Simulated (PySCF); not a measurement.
# SbH2I (SMILES [H][Sb]([H])[I]) at 6 levels

We compute a comparison of 6 runs (B2PLYP/STO-3G, UPBE0/STO-3G, wB97X-V/STO-3G, MP2/STO-3G, CCSD(T)/STO-3G, UCCSD(T)/STO-3G) of SbH2I. 

The calculation is run with PySCF 2.14.0.

5 further runs of the same task are left out: 5 set aside as unsound or not needed.

## Step 1: The molecule

SbH2I has 4 atoms, charge 0, and is taken as a singlet. As SMILES, `[H][Sb]([H])[I]`. The Sb1–H3 distance was set to 4.767 Å, away from the relaxed value. At this shape a bond of the SMILES string is far longer than usual.

Bond lengths: Sb1–I4 2.695 Å, Sb1–H2 1.703 Å. Angles: H2–Sb1–I4 90.5°.

## Step 2: The energy at B2PLYP/STO-3G (run 1)

Contents of calc.py:

```python
from pyscf import gto, dft, mp

mol = gto.M(
    atom=[
    ('Sb', (1.269551, -1.960860, 2.722359)),
    ('H', (2.647041, -1.985080, 1.721599)),
    ('H', (-0.544890, 1.386340, -0.146150)),
    ('I', (0.127591, -3.895740, 1.234339)),
],
    spin=0,
    basis='sto-3g',
    verbose=3,
    max_memory=1860,
)

mf = dft.RKS(mol)
mf.xc = '0.53*HF + 0.47*B88, 0.73*LYP'
mf.conv_tol = 1e-10
mf.grids.level = 5
mf.kernel()
if not mf.converged:
    mf = mf.newton().run(mf.mo_coeff, mf.mo_occ)

pt = mp.MP2(mf, frozen=36).run()
e_tot = mf.e_tot + 0.27 * pt.e_corr
print('PT2 part  %.8f' % (0.27 * pt.e_corr))
print(f'total energy: {e_tot:.8f} hartree')
```

Started as:

```sh
$ OMP_NUM_THREADS=1 python calc.py
```

Log:

```text
SCF not converged.
SCF energy = -13106.215007468
converged SCF energy = -13106.2150074683
E(RMP2) = -13106.6563502394  E_corr = -0.441342771021507
E(SCS-RMP2) = -13106.7397947822  E_corr = -0.524787313825399
PT2 part  -0.11916255
total energy: -13106.33417002 hartree
```

Run time: 24 s. Hardware: 1 thread of Intel Xeon Platinum 8488C (Sapphire Rapids), shared host; peak memory 0.34 GiB.

## Step 3: The energy at UPBE0/STO-3G (run 2)

Contents of calc.py:

```python
from pyscf import gto, dft

system = gto.Mole()
system.atom = '''
Sb     1.269551    -1.960860     2.722359
H      2.647041    -1.985080     1.721599
H     -0.544890     1.386340    -0.146150
I      0.127591    -3.895740     1.234339
'''
system.verbose = 3
system.basis = 'sto-3g'
system.max_memory = 1860
system.charge = 0
system.spin = 0
system.build()

ks = dft.UKS(system)
ks.xc = 'pbe0'
ks.conv_tol = 1e-10
ks.grids.level = 5
ks.kernel()
if not ks.converged:
    ks = ks.newton().run(ks.mo_coeff, ks.mo_occ)
for _ in range(3):
    mo, _, stable, _ = ks.stability(return_status=True)
    if stable:
        break
    ks.kernel(ks.make_rdm1(mo, ks.mo_occ))

e_tot = ks.e_tot
print('E = %.10f Eh' % e_tot)
```

Started as:

```sh
$ OMP_NUM_THREADS=1 python calc.py
```

Log:

```text
converged SCF energy = -13106.7962612178  <S^2> = 1.0020325  2S+1 = 2.2378852
<class 'pyscf.dft.uks.UKS'> wavefunction is stable in the internal stability analysis
E = -13106.7962612178 Eh
```

Run time: 47 s. Hardware: 1 thread of Intel Xeon Platinum 8488C (Sapphire Rapids), shared host; peak memory 0.45 GiB.

Run 3 isn't shown in full; the table further down has it.

## Step 4: A single-point energy at MP2/STO-3G (run 4)

Contents of input.py:

```python
from pyscf import gto, scf, mp

system = gto.M(
    atom='Sb 1.269551 -1.960860 2.722359; H 2.647041 -1.985080 1.721599; H -0.544890 1.386340 -0.146150; I 0.127591 -3.895740 1.234339',
    basis='sto-3g',
    max_memory=1860,
    verbose=3,
    spin=0,
)

calc0 = scf.RHF(system)
calc0.conv_tol = 1e-10
calc0.kernel()
if not calc0.converged:
    calc0 = calc0.newton().run(calc0.mo_coeff, calc0.mo_occ)

pt = mp.MP2(calc0, frozen=36).run()
etot = pt.e_tot
print('E(%s) = %.9f' % ('MP2', etot))
```

Started as:

```sh
$ OMP_NUM_THREADS=1 python input.py
```

Log:

```text
converged SCF energy = -13102.9129900668
E(RMP2) = -13103.1611038691  E_corr = -0.248113802340622
E(SCS-RMP2) = -13103.2075667298  E_corr = -0.294576662973844
E(MP2) = -13103.161103869
```

Wall time 2.4 s (1 thread of Intel Xeon Platinum 8488C (Sapphire Rapids), shared host); peak memory 0.13 GiB.

Run 5 isn't shown in full; the table further down has it.

## Step 5: A single-point energy at UCCSD(T)/STO-3G (run 6)

Contents of job.py:

```python
from pyscf import gto, scf, cc

molecule = gto.M(
    atom='''
Sb   1.269551  -1.960860   2.722359
H    2.647041  -1.985080   1.721599
H   -0.544890   1.386340  -0.146150
I    0.127591  -3.895740   1.234339
''',
    basis='sto-3g',
    max_memory=1860,
    verbose=3,
)

mf = scf.UHF(molecule)
mf.conv_tol = 1e-10
mf.kernel()
if not mf.converged:
    mf = mf.newton().run(mf.mo_coeff, mf.mo_occ)
for _ in range(3):
    mo, _, stable, _ = mf.stability(return_status=True)
    if stable:
        break
    mf.kernel(mf.make_rdm1(mo, mf.mo_occ))

mycc = cc.CCSD(mf, frozen=36)
mycc.kernel()
e_t = mycc.ccsd_t()
e_tot = mycc.e_tot + e_t
print('Final energy', e_tot)
```

Started as:

```sh
$ OMP_NUM_THREADS=1 python job.py
```

Log:

```text
converged SCF energy = -13102.9129900668  <S^2> = 7.1807449e-11  2S+1 = 1
<class 'pyscf.scf.uhf.UHF'> wavefunction has an internal instability
converged SCF energy = -13103.1379554545  <S^2> = 1.0094731  2S+1 = 2.244525
<class 'pyscf.scf.uhf.UHF'> wavefunction is stable in the internal stability analysis
E(UCCSD) = -13103.17431901668  E_corr = -0.03636356216995316
UCCSD(T) correction = -0.00031552447317209
Final energy -13103.174634541154
```

It took 3.9 s on 1 thread of Intel Xeon Platinum 8488C (Sapphire Rapids), shared host; peak memory 0.14 GiB.

## Step 6: The series

| run | level | frozen core orbitals | follow instability | energy (Eh) | dipole moment (D) of the reference | HOMO energy (eV) | LUMO energy (eV) | wall time |
| --- | --- | --- | --- | --- | --- | --- | --- | --- |
| 1 | B2PLYP/STO-3G | 36 | – | -13106.334170 | 1.79 | -3.10 | -1.40 | 24 s |
| 2 | UPBE0/STO-3G | – | yes | -13106.796261 | 1.68 | -3.89 | -0.69 | 47 s |
| 3 | wB97X-V/STO-3G | – | – | -13106.611866 | 1.74 | -4.22 | -1.07 | 77 s |
| 4 | MP2/STO-3G | 36 | – | -13103.161104 | 2.02 | -3.38 | -0.19 | 2.4 s |
| 5 | CCSD(T)/STO-3G | 36 | – | -13103.176341 | 2.02 | -3.38 | -0.19 | 2.1 s |
| 6 | UCCSD(T)/STO-3G | 36 | yes | -13103.174635 | 2.18 | -6.27 | 3.41 | 3.9 s |

## Step 7: Results

| quantity | value |
| --- | --- |
| run 6: total energy | -13103.17463 Eh |
| run 6: dipole moment (Hartree–Fock density) | 2.18 D |
| run 6: HOMO energy (Hartree–Fock orbitals) | -6.27 eV |
| run 6: LUMO energy (Hartree–Fock orbitals) | 3.41 eV |
| run 6: HOMO–LUMO gap (Hartree–Fock orbitals) | 9.69 eV |
| run 6: correlation energy (36 core orbitals frozen) | -36.7 mEh |
| run 6: (T) correction | -0.32 mEh |
| run 6: ⟨S²⟩ of the reference determinant | 1.009 |
| run 6: T1 diagnostic | 0.007 |

In words: Over runs 1, 2, 3 the dipole moment (its size) runs from 1.68 D (UPBE0/STO-3G) to 1.79 D (B2PLYP/STO-3G). A double hybrid's value is that of its SCF part. Over runs 1, 2, 3 the HOMO–LUMO gap runs from 1.70 eV (B2PLYP/STO-3G) to 3.19 eV (UPBE0/STO-3G). Totals of different functionals can't be ranked against each other. In runs 1, 2, 3, 4, 5, 6 the basis is minimal, so the values are rough. In runs 1, 3, 4, 5 a closed-shell determinant meets a far-stretched bond, which it describes badly. In runs 1, 2, 3, 4, 5, 6 relativity is left out where basis or elements ask for it. Spin contamination of the reference: run 6 ⟨S²⟩ = 1.01, run 2 ⟨S²⟩ = 1.00. Where it is this large, the reference is a mixture of spin states, and values that rest on it are in doubt. All runs together took 2.6 min, the longest 77 s.
